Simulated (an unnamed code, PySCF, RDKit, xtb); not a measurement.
# GeSiH4F2: from the formula to a structure, part 2 of 2

Given the formula GeSiH4F2 and nothing else, which arrangement of the atoms is the most stable in the gas at 298.15 K, and what are its properties?

xtb, the unnamed code and PySCF; isolated molecules. The steps go on from the part before.

### 11 c791a at CCSD(T)/def2-SVP

Input file input.yaml:

```yaml
crystal:
  periodic: [false, false, false]
  atoms:
    - {symbol: F, position_ang: [1.694257, -0.333968, 0.485208]}
    - {symbol: F, position_ang: [-2.039757, -0.456939, -0.790447]}
    - {symbol: Ge, position_ang: [-1.028473, 0.972228, -0.812455]}
    - {symbol: Si, position_ang: [1.229075, 0.219880, -0.974044]}
    - {symbol: H, position_ang: [1.351170, -0.881871, -1.968497]}
    - {symbol: H, position_ang: [2.120550, 1.355697, -1.350047]}
    - {symbol: H, position_ang: [-1.469873, 1.783551, -2.046132]}
    - {symbol: H, position_ang: [-1.338519, 1.739692, 0.484626]}
basis:
  gaussian: {orbitals: def2-SVP}
correlation: {method: ccsd_t, frozen_orbitals: {Si: 5, H: 0, Ge: 9, F: 1}}
```

The run is started by

```
$ dft run input.yaml --threads 1 --pin off --max-ram 2610MiB --events-out events.jsonl --progress --plain --runs-dir runs
```

What it wrote, shortened:

```text
Warning: RAYON_NUM_THREADS=1 ignored (pool sized by the plan → 1); use --threads N
Functional definition: HF
  name "HF"
[...]
941 factors; integrals over basis functions are off by at most 1.4e-3 eV
[...]
mean field -69799.11636277 eV, -2565.0702147915 hartree, gradient 4.4e-6 eV, S^2 0.000000; 0 other end points of the search recorded, 0 dependent functions left out
16 core orbitals not correlated: weight in the atoms' cores, before any rotation towards them, 1.000 or more for the frozen orbitals, at most 0.000 for the correlated occupied ones
reference -69799.11636277 eV, -2565.0702147915 hartree; 18, 18 occupied and 64, 64 virtual orbitals, 941 factors
second order -18.98289580 eV of doubles, -0.00000000 eV of singles
cycle   1  -19.05126007 eV  change   -6.8e-2 eV  update   1.1e-1
[...]
cycle   9  -19.70238920 eV  change   -1.3e-5 eV  update   1.6e-5
perturbative correction -0.39427279 eV, -0.0144892579 hartree
Total energy: -69819.21302477 eV, -2565.8087534978 hartree
```

It took 24 s on 1 thread of AMD EPYC 7R43 (Zen 3), shared host; peak memory 0.37 GiB.

### 12 The ranking

Energies in kcal/mol from c991a; G adds the thermal terms to the CCSD(T)/def2-SVP + MP2/def2-TZVPP - MP2/def2-SVP energy. The columns left of the relaxed level are at the tight-binding geometries.

```csv
label,SMILES,spin,GFN2-xTB,HF/STO-3G,r2SCAN-D4/def2-SVP,PBE0-D3(BJ)/def2-SVP,HF/def2-SVP,MP2/def2-SVP,CCSD(T)/def2-SVP + MP2/def2-TZVPP - MP2/def2-SVP,G,share at equilibrium,T1
c991a,F[SiH](F)[GeH3],singlet,0.0,0.0,0.0,0.0,0.0,0.0,0.0,0.0,100.0 %,0.012
c791a,F[SiH2][GeH2][F],singlet,7.0,19.3,22.6,21.6,20.4,22.3,24.4,23.8,< 0.1 %,0.012
```

Lowest found: c991a, `F[SiH](F)[GeH3]`, a singlet of point group Cs. Bond lengths: F1–Si4 1.619 Å, F2–Si4 1.619 Å, Ge3–Si4 2.370 Å, Si4–H5 1.486 Å, Ge3–H6 1.538 Å, Ge3–H7 1.538 Å, Ge3–H8 1.536 Å. Some angles: F1–Si4–F2 106.9°, F1–Si4–Ge3 108.9°, F2–Si4–Ge3 108.9°, F1–Si4–H5 107.7°, F2–Si4–H5 107.7°, Ge3–Si4–H5 116.4°, Si4–Ge3–H6 109.8°, Si4–Ge3–H7 109.8°, Si4–Ge3–H8 109.6°, H6–Ge3–H7 109.0°.

```xyz
8

F    -3.2760   -0.4121    0.2296
F    -0.8445   -0.9701   -0.5085
Ge   -1.3978    2.2400   -0.1733
Si   -2.0792    0.0467   -0.7598
H    -2.5477   -0.1476   -2.1563
H    -0.2349    2.6822   -1.0774
H    -2.5726    3.2155   -0.3555
H    -0.9395    2.2632    1.2930
```

### 13 Density, orbitals and dipole (PBE0/def2-TZVPD)

Input file input.yaml:

```yaml
crystal:
  periodic: [false, false, false]
  atoms:
    - symbol: F
      position_ang: [-3.276019, -0.412129, 0.229618]
    - symbol: F
      position_ang: [-0.844474, -0.970150, -0.508467]
    - symbol: Ge
      position_ang: [-1.397779, 2.239984, -0.173329]
    - symbol: Si
      position_ang: [-2.079211, 0.046747, -0.759770]
    - symbol: H
      position_ang: [-2.547691, -0.147637, -2.156272]
    - symbol: H
      position_ang: [-0.234928, 2.682218, -1.077434]
    - symbol: H
      position_ang: [-2.572642, 3.215520, -0.355457]
    - symbol: H
      position_ang: [-0.939537, 2.263169, 1.293045]
basis:
  gaussian: {orbitals: def2-TZVPD}
output: {forces: true, orbitals: {seedname: orbitals}}
hamiltonian: {xc: pbe0}
```

The run is started by

```
$ dft run input.yaml --threads 1 --pin off --max-ram 2610MiB --events-out events.jsonl --progress --plain --runs-dir runs
```

What it wrote, shortened:

```text
Warning: RAYON_NUM_THREADS=1 ignored (pool sized by the plan → 1); use --threads N
[... 2 set-up lines as earlier in the session ...]
[...]
1320 factors; their error is unknown
[...]
mean field -69885.28848190 eV, -2568.2369817600 hartree, gradient 7.7e-5 eV, S^2 0.000000; 0 other end points of the search recorded, 0 dependent functions left out
[...]
reference -69885.28852576 eV, -2568.2369833719 hartree; 34, 34 occupied and 179, 179 virtual orbitals, 1320 factors
Total energy: -69885.28852576 eV, -2568.2369833719 hartree
Atom 0 at    -3.276019    -0.412129     0.229618 Å, force     0.608657     0.194993    -0.539148 eV/Å
Atom 1 at    -0.844474    -0.970150    -0.508467 Å, force    -0.662328     0.486689    -0.153581 eV/Å
Atom 2 at    -1.397779     2.239984    -0.173329 Å, force     0.036471     0.102991     0.042024 eV/Å
Atom 3 at    -2.079211     0.046747    -0.759770 Å, force     0.004686    -0.713073     0.554398 eV/Å
Atom 4 at    -2.547691    -0.147637    -2.156272 Å, force     0.026096    -0.039304     0.116214 eV/Å
Atom 5 at    -0.234928     2.682218    -1.077434 Å, force    -0.030875    -0.011827     0.015392 eV/Å
Atom 6 at    -2.572642     3.215520    -0.355457 Å, force     0.026609    -0.024749    -0.002551 eV/Å
Atom 7 at    -0.939537     2.263169     1.293045 Å, force    -0.009316     0.004281    -0.032748 eV/Å
Dipole moment:     0.017379     0.329462    -0.191761 e Å
```

Wall time 22 s (1 thread of AMD EPYC 7R43 (Zen 3), shared host); peak memory 0.57 GiB.

### 14 Frequencies after a tight-binding relaxation (GFN2-xTB)

Input file start.xyz:

```xyz
8
c991a
F     -3.276019    -0.412129     0.229618
F     -0.844474    -0.970150    -0.508467
Ge    -1.397779     2.239984    -0.173329
Si    -2.079211     0.046747    -0.759770
H     -2.547691    -0.147637    -2.156272
H     -0.234928     2.682218    -1.077434
H     -2.572642     3.215520    -0.355457
H     -0.939537     2.263169     1.293045
```

The run is started by

```
$ xtb start.xyz --gfn 2 --ohess tight
```

What it wrote, shortened:

```text
* xtb version 6.7.1
[...]
          :  # basis functions                  32          :
[...]
          :  # electrons                        26          :
[...]
          :  Hamiltonian                  GFN2-xTB          :
[...]
          :  net charge                          0          :
          :  unpaired electrons                  0          :
[...]
   *** convergence criteria satisfied after 12 iterations ***
[...]
   *** GEOMETRY OPTIMIZATION CONVERGED AFTER 9 ITERATIONS ***
[...]
   *** convergence criteria satisfied after 3 iterations ***
[...]
         ::                     SUMMARY                     ::
         :::::::::::::::::::::::::::::::::::::::::::::::::::::
         :: total energy             -15.289351577274 Eh    ::
         :: gradient norm              0.000105739449 Eh/a0 ::
         :: HOMO-LUMO gap              5.449630224020 eV    ::
         ::.................................................::
         :: SCC energy               -15.352037061959 Eh    ::
         :: -> isotropic ES            0.036225448074 Eh    ::
         :: -> anisotropic ES         -0.000246758240 Eh    ::
         :: -> anisotropic XC         -0.000057286241 Eh    ::
         :: -> dispersion             -0.004148607685 Eh    ::
         :: repulsion energy           0.062685484685 Eh    ::
         :: add. restraining           0.000000000000 Eh    ::
         :: total charge              -0.000000000000 e     ::
         :::::::::::::::::::::::::::::::::::::::::::::::::::::
[...]
        13        2.0000           -0.4180252             -11.3750 (HOMO)
        14                         -0.2177550              -5.9254 (LUMO)
[...]
     #   Z          covCN         q      C6AA      α(0)
     1   9 F        0.705    -0.259    11.878     4.070
     2   9 F        0.705    -0.259    11.878     4.070
     3  32 Ge       3.759     0.028   171.302    23.493
     4  14 Si       3.274     0.600   121.672    22.602
     5   1 H        0.922    -0.049     4.059     3.151
     6   1 H        0.939    -0.027     3.573     2.955
     7   1 H        0.939    -0.027     3.570     2.954
     8   1 H        0.939    -0.006     3.155     2.777
[...]
          | TOTAL ENERGY              -15.289351577274 Eh   |
          | TOTAL ENTHALPY            -15.245219880519 Eh   |
          | TOTAL FREE ENERGY         -15.285288123775 Eh   |
          | GRADIENT NORM               0.000105726693 Eh/α |
[...]
```

### 15 Electronic excitations (TD-PBE0/def2-SVPD)

An in-house driver calls PySCF's response routines at TD-PBE0/def2-SVPD; it has no typed input.

What it wrote:

```text
coarse grid: 34320 points
cycle   1  E = -2567.5473640156  dE = -4.992e-01  |g| = 7.232e-01  |ddm| = 3.258e+00
cycle   2  E = -2567.4287687333  dE =  1.186e-01  |g| = 1.126e+00  |ddm| = 1.500e+00
cycle   3  E = -2567.6299037550  dE = -2.011e-01  |g| = 7.971e-02  |ddm| = 8.681e-01
cycle   4  E = -2567.6306645654  dE = -7.608e-04  |g| = 2.114e-02  |ddm| = 8.486e-02
cycle   5  E = -2567.6307108232  dE = -4.626e-05  |g| = 3.878e-03  |ddm| = 1.898e-02
cycle   6  E = -2567.6307139116  dE = -3.088e-06  |g| = 4.814e-04  |ddm| = 8.742e-03
final grid: 69664 points
cycle   7  E = -2567.6306450607  dE = -5.593e-08  |g| = 4.424e-04  |ddm| = 2.515e-03
cycle   8  E = -2567.6306450742  dE = -1.350e-08  |g| = 4.294e-04  |ddm| = 1.426e-03
cycle   9  E = -2567.6306451135  dE = -3.932e-08  |g| = 5.155e-05  |ddm| = 6.062e-04
cycle  10  E = -2567.6306451140  dE = -4.607e-10  |g| = 7.286e-06  |ddm| = 5.948e-05
converged SCF energy = -2567.6306451140

Static polarisability (au): isotropic 59.035, principal 53.590 54.342 69.173

Singlet excitations
state   eV       nm        f      main configurations
  1   6.9280    179.0   0.01103   H->L 0.95
  2   7.0653    175.5   0.04948   H->L+1 0.93
  3   7.6969    161.1   0.11440   H->L+2 0.92
  4   8.1740    151.7   0.20031   H->L+3 0.78, H-2->L 0.11
  5   8.3175    149.1   0.00039   H-2->L+1 0.50, H-1->L 0.45
  6   8.5097    145.7   0.00052   H-1->L 0.32, H->L+4 0.31, H-2->L+1 0.29
  7   8.5396    145.2   0.00261   H->L+4 0.66, H-1->L 0.13, H-2->L+1 0.12
  8   8.5452    145.1   0.00825   H-2->L 0.44, H-1->L+1 0.42

Triplet excitations (Tamm-Dancoff, eV): 6.1261 6.1580 7.0203
```

The roots found:

```csv
excited state,energy (eV),strength
1,6.928,0.0110
2,7.065,0.0495
3,7.697,0.1144
4,8.174,0.2003
5,8.318,0.0004
6,8.510,0.0005
7,8.540,0.0026
8,8.545,0.0083
```

### 16 NMR shieldings (GIAO PBE0/pcSseg-1)

An in-house driver calls PySCF's response routines at GIAO PBE0/pcSseg-1; it has no typed input.

What it wrote:

```text
coarse grid: 34320 points
cycle   1  E = -2567.7643709038  dE = -5.487e-01  |g| = 1.082e+00  |ddm| = 2.670e+00
cycle   2  E = -2567.6301581560  dE =  1.342e-01  |g| = 1.406e+00  |ddm| = 1.366e+00
cycle   3  E = -2567.8755671181  dE = -2.454e-01  |g| = 1.714e-01  |ddm| = 9.140e-01
cycle   4  E = -2567.8792613532  dE = -3.694e-03  |g| = 5.144e-02  |ddm| = 1.170e-01
cycle   5  E = -2567.8794872744  dE = -2.259e-04  |g| = 6.150e-03  |ddm| = 3.046e-02
cycle   6  E = -2567.8794931772  dE = -5.903e-06  |g| = 9.977e-04  |ddm| = 7.329e-03
final grid: 69664 points
cycle   7  E = -2567.8794351331  dE = -1.151e-07  |g| = 9.254e-04  |ddm| = 2.305e-03
cycle   8  E = -2567.8794351391  dE = -5.983e-09  |g| = 1.043e-03  |ddm| = 1.798e-03
cycle   9  E = -2567.8794352926  dE = -1.535e-07  |g| = 1.351e-04  |ddm| = 7.908e-04
cycle  10  E = -2567.8794352952  dE = -2.605e-09  |g| = 2.432e-05  |ddm| = 1.227e-04
cycle  11  E = -2567.8794352953  dE = -7.367e-11  |g| = 3.139e-06  |ddm| = 1.410e-05
converged SCF energy = -2567.8794352953

GIAO shielding tensors (ppm)
atom      isotropic    diamagn.    paramagn.     s11        s22        s33       span
  0 F      320.243     466.747    -146.504    215.630    339.481    405.619    189.989
  1 F      320.264     474.181    -153.917    215.680    339.509    405.603    189.923
  2 Ge    1689.179    2760.988   -1071.808   1674.963   1693.950   1698.625     23.662
  3 Si     330.743     875.463    -544.719    282.895    319.638    389.697    106.802
  4 H       25.504      26.274      -0.771     22.220     22.746     31.545      9.325
  5 H       27.807      29.830      -2.023     21.939     22.534     38.949     17.010
  6 H       27.807      27.812      -0.006     21.935     22.537     38.948     17.013
  7 H       27.667      30.033      -2.366     21.720     22.552     38.729     17.009
```

Isotropic shieldings, averaged over atoms that the bond graph makes equivalent (absolute, not shifts):

```csv
atoms,shielding (ppm)
"F1, F2",320.3
Ge3,1689.2
Si4,330.7
H5,25.50
"H6, H7, H8",27.76
```

### 17 The cation at the same geometry (PBE0/def2-TZVPD)

Input file input.yaml:

```yaml
crystal:
  periodic: [false, false, false]
  atoms:
    - {symbol: F, position_ang: [-3.276019, -0.412129, 0.229618]}
    - {symbol: F, position_ang: [-0.844474, -0.970150, -0.508467]}
    - {symbol: Ge, position_ang: [-1.397779, 2.239984, -0.173329]}
    - {symbol: Si, position_ang: [-2.079211, 0.046747, -0.759770]}
    - {symbol: H, position_ang: [-2.547691, -0.147637, -2.156272]}
    - {symbol: H, position_ang: [-0.234928, 2.682218, -1.077434]}
    - {symbol: H, position_ang: [-2.572642, 3.215520, -0.355457]}
    - {symbol: H, position_ang: [-0.939537, 2.263169, 1.293045]}
basis:
  gaussian: {orbitals: def2-TZVPD}
total_charge: 1
magnetization: {spin_polarized: true, initial_magnetization: 1}
hamiltonian: {xc: {name: PBE0}}
```

The run is started by

```
$ dft run input.yaml --threads 1 --pin off --max-ram 2610MiB --events-out events.jsonl --progress --plain --runs-dir runs
```

What it wrote:

```text
Warning: RAYON_NUM_THREADS=1 ignored (pool sized by the plan → 1); use --threads N
[... 2 set-up lines as earlier in the session ...]
  parameter a = 0.25
  parameter kappa = 0.804
  parameter beta = 0.06672455060314922
  exchange = (1 - a)*pbe_x(kappa = kappa, mu = beta*pi^2/3) + a*exact_x
  correlation = pbe_c(beta = beta)
1320 factors; their error is unknown
mean field evaluation 1: about -69864.2087 eV, gradient 6.0e1 eV
mean field evaluation 2: about -69813.0413 eV, gradient 1.3e2 eV
mean field evaluation 4: about -69874.2446 eV, gradient 3.0e0 eV
mean field evaluation 8: about -69874.3044 eV, gradient 1.9e-1 eV
mean field evaluation 16: about -69874.5562 eV, gradient 1.1e-3 eV
mean field -69874.55622405 eV, -2567.8425785587 hartree, gradient 4.8e-5 eV, S^2 0.755312; 2 other end points of the search recorded, 0 dependent functions left out
reference -69874.55626607 eV, -2567.8425801027 hartree; 34, 33 occupied and 179, 180 virtual orbitals, 1320 factors
Total energy: -69874.55626607 eV, -2567.8425801027 hartree
```

Run time: 36 s. Hardware: 1 thread of AMD EPYC 7R43 (Zen 3), shared host; peak memory 0.7 GiB.

Difference from the parent: 10.73 eV.

### 18 The anion at the same geometry (PBE0/def2-TZVPD)

input.yaml: that of step 17 with these lines changed.

```diff
@@ -13,4 +13,5 @@
   gaussian: {orbitals: def2-TZVPD}
-total_charge: 1
+total_charge: -1
 magnetization: {spin_polarized: true, initial_magnetization: 1}
 hamiltonian: {xc: {name: PBE0}}
+scf: {lower_state_search: "off"}
```

The run is started by

```
$ dft run input.yaml --threads 1 --pin off --max-ram 2610MiB --events-out events.jsonl --progress --plain --runs-dir runs
```

What it wrote, shortened:

```text
Warning: RAYON_NUM_THREADS=1 ignored (pool sized by the plan → 1); use --threads N
[... 2 set-up lines as earlier in the session ...]
[...]
1320 factors; their error is unknown
[...]
mean field -69884.27912923 eV, -2568.1998887335 hartree, gradient 7.9e-6 eV, S^2 0.752085; 0 other end points of the search recorded, 0 dependent functions left out
reference -69884.27917310 eV, -2568.1998903456 hartree; 35, 34 occupied and 178, 179 virtual orbitals, 1320 factors
Total energy: -69884.27917310 eV, -2568.1998903456 hartree
Checks for a lower state left out: stability, starts, cluster_reference, orbital_swaps, neighbouring_geometries, increment
```

Run time: 45 s. Hardware: 1 thread of AMD EPYC 7R43 (Zen 3), shared host; peak memory 0.61 GiB.

Parent less the species with the added electron: -1.01 eV. The extra electron isn't bound at this geometry, so the number measures the basis, not the molecule.

### 19 The triplet at the same geometry (PBE0/def2-TZVPD)

input.yaml: that of step 18 with these lines changed.

```diff
@@ -13,5 +13,3 @@
   gaussian: {orbitals: def2-TZVPD}
-total_charge: -1
-magnetization: {spin_polarized: true, initial_magnetization: 1}
+magnetization: {spin_polarized: true, initial_magnetization: 2}
 hamiltonian: {xc: {name: PBE0}}
-scf: {lower_state_search: "off"}
```

The run is started by

```
$ dft run input.yaml --threads 1 --pin off --max-ram 2610MiB --events-out events.jsonl --progress --plain --runs-dir runs
```

What it wrote, shortened:

```text
Warning: RAYON_NUM_THREADS=1 ignored (pool sized by the plan → 1); use --threads N
[... 7 set-up lines as earlier in the session ...]
1320 factors; their error is unknown
mean field evaluation 1: about -69876.1960 eV, gradient 3.2e1 eV
mean field evaluation 2: about -69869.6516 eV, gradient 5.7e1 eV
mean field evaluation 4: about -69879.0202 eV, gradient 1.5e0 eV
mean field evaluation 8: about -69879.0299 eV, gradient 8.3e-2 eV
mean field evaluation 16: about -69879.2816 eV, gradient 1.6e-3 eV
mean field evaluation 32: about -69879.2817 eV, gradient 4.9e-5 eV
mean field evaluation 64: about -69879.2724 eV, gradient 8.6e-1 eV
mean field -69879.28165886 eV, -2568.0162350849 hartree, gradient 5.9e-6 eV, S^2 2.004374; 5 other end points of the search recorded, 0 dependent functions left out
reference -69879.28170852 eV, -2568.0162369098 hartree; 35, 33 occupied and 178, 180 virtual orbitals, 1320 factors
Total energy: -69879.28170852 eV, -2568.0162369098 hartree
```

It took 2.6 min on 1 thread of AMD EPYC 7R43 (Zen 3), shared host; peak memory 1.1 GiB.

It lies 6.01 eV above the singlet.

### 20 Results

The summary covers parts 1 to 2.

```
                                                       quantity                                                                    value
                                         lowest structure found                                             F[SiH](F)[GeH3], singlet, Cs
                                                  next finalist                     F[SiH2][GeH2][F], singlet, 23.8 kcal/mol higher in G
                      share at equilibrium, among the finalists                                                                  100.0 %
                                                         funnel  19 starts, 18 minima at GFN2-xTB, 7 screening runs, 3 relaxed, 2 ranked
harmonic wavenumbers, lowest and highest (PBE0-D3(BJ)/def2-SVP)                                                         83 and 2275 cm⁻¹
                            rotational constants, same geometry                                            0.2058, 0.05855, 0.04945 cm⁻¹
                                dipole moment (PBE0/def2-TZVPD)                                                                   1.83 D
                                  HOMO energy (PBE0/def2-TZVPD)                                                                 -8.61 eV
                                  LUMO energy (PBE0/def2-TZVPD)                                                                 -0.45 eV
                                HOMO–LUMO gap (PBE0/def2-TZVPD)                                                                  8.16 eV
                          lowest excitation (TD-PBE0/def2-SVPD)                                                      6.93 eV (f = 0.011)
                   strongest of the states computed, same level                                                      8.17 eV (f = 0.200)
            lowest triplet excitation, same level, Tamm-Dancoff                                                                  6.13 eV
                                     vertical ionisation energy                                                                 10.73 eV
                                     vertical electron affinity                       -1.01 eV (unbound: the value depends on the basis)
                                  vertical triplet less singlet                                                                 +6.01 eV
```

In words: The search ends on `F[SiH](F)[GeH3]`. Among the finalists first place is clear (23.8 kcal/mol); structures outside the list aren't covered. GFN2-xTB, HF/STO-3G, r2SCAN-D4/def2-SVP, PBE0-D3(BJ)/def2-SVP, HF/def2-SVP and MP2/def2-SVP already put its bonding pattern lowest among the structures in one piece. The search is not exhaustive (a finite list of starts, one conformer a finalist), so a lower isomer can't be ruled out. Patterns outside the rules of the enumeration were met only by chance.
